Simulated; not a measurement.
# Cs2ScAuF6: the cost of one run

Method: DFT PBE, scalar-relativistic, plane waves, PAW.

2 further runs of the same task are left out: 2 that didn't finish.

## Step 1: The starting structure

The structure is cubic, space group Fm-3m (No. 225). Conventional cell: a = 9.198 Å, b = 9.198 Å, c = 9.198 Å, α = 90.00°, β = 90.00°, γ = 90.00°. Around Cs (site symmetry -43m) lie 12 F at 3.26 Å. Around Sc (site symmetry m-3m) lie 6 F at 2.04 Å. Au (site symmetry m-3m) is surrounded by 6 F at 2.55 Å. Around F (site symmetry 4mm) lie 1 Sc at 2.04 Å and 1 Au at 2.55 Å.

Structure file:

```xyz
10
Lattice="0.0000 4.5989 4.5989 4.5989 0.0000 4.5989 4.5989 4.5989 0.0000" Properties=species:S:1:pos:R:3 pbc="T T T"
Cs    6.8984    6.8984    6.8984
Cs    2.2995    2.2995    2.2995
Sc    0.0000    0.0000    0.0000
Au    4.5989    4.5989    4.5989
F     2.0441    4.5989    4.5989
F     4.5989    4.5989    2.0441
F     7.1537    4.5989    4.5989
F     4.5989    2.0441    4.5989
F     4.5989    7.1537    4.5989
F     4.5989    4.5989    7.1537
```

Source of the structure: the Materials Project (structure only).

(A quick probe on a coarse mesh, which set the mesh and smearing, is not shown.)

## Step 3: The relaxation

input.yaml reads:

```yaml
crystal:
  lattice:
    - [0.0, 4.598907, 4.598907]
    - [4.598907, 0.0, 4.598907]
    - [4.598907, 4.598907, 0.0]
  atoms:
    - { symbol: Cs, position: [0.75, 0.75, 0.75] }
    - { symbol: Cs, position: [0.25, 0.25, 0.25] }
    - { symbol: Sc, position: [0.0, 0.0, 0.0] }
    - { symbol: Au, position: [0.5, 0.5, 0.5] }
    - { symbol: F, position: [0.777763, 0.222237, 0.222237] }
    - { symbol: F, position: [0.222237, 0.222237, 0.777763] }
    - { symbol: F, position: [0.222237, 0.777763, 0.777763] }
    - { symbol: F, position: [0.222237, 0.777763, 0.222237] }
    - { symbol: F, position: [0.777763, 0.222237, 0.777763] }
    - { symbol: F, position: [0.777763, 0.777763, 0.222237] }
basis:
  ecutwfc: 420
kpoints:
  mp_grid: { grid: [6, 6, 6] }
hamiltonian:
  xc: pbe
scf:
  occupations: { method: gaussian, width: 0.02 }
output:
  forces: true
  stress: true
  eigenvalues: true
  write_density: true
  write_potential: true
  elf: true
  volumetric_format: npy
relax:
  adjacent_minimum: "off"
  f_tol: 0.005
  max_steps: 80
  cell: { stress_tol: 0.05 }
```

Launch:

```
$ dft run input.yaml --threads 2 --pin off --max-ram 5120MiB --backend cpu --events-out ev --progress --plain --runs-dir out
```

What time and memory should one allow on 2 threads of Arm Neoverse V1, shared host?

About 25 s, with a peak of 0.59 GiB.
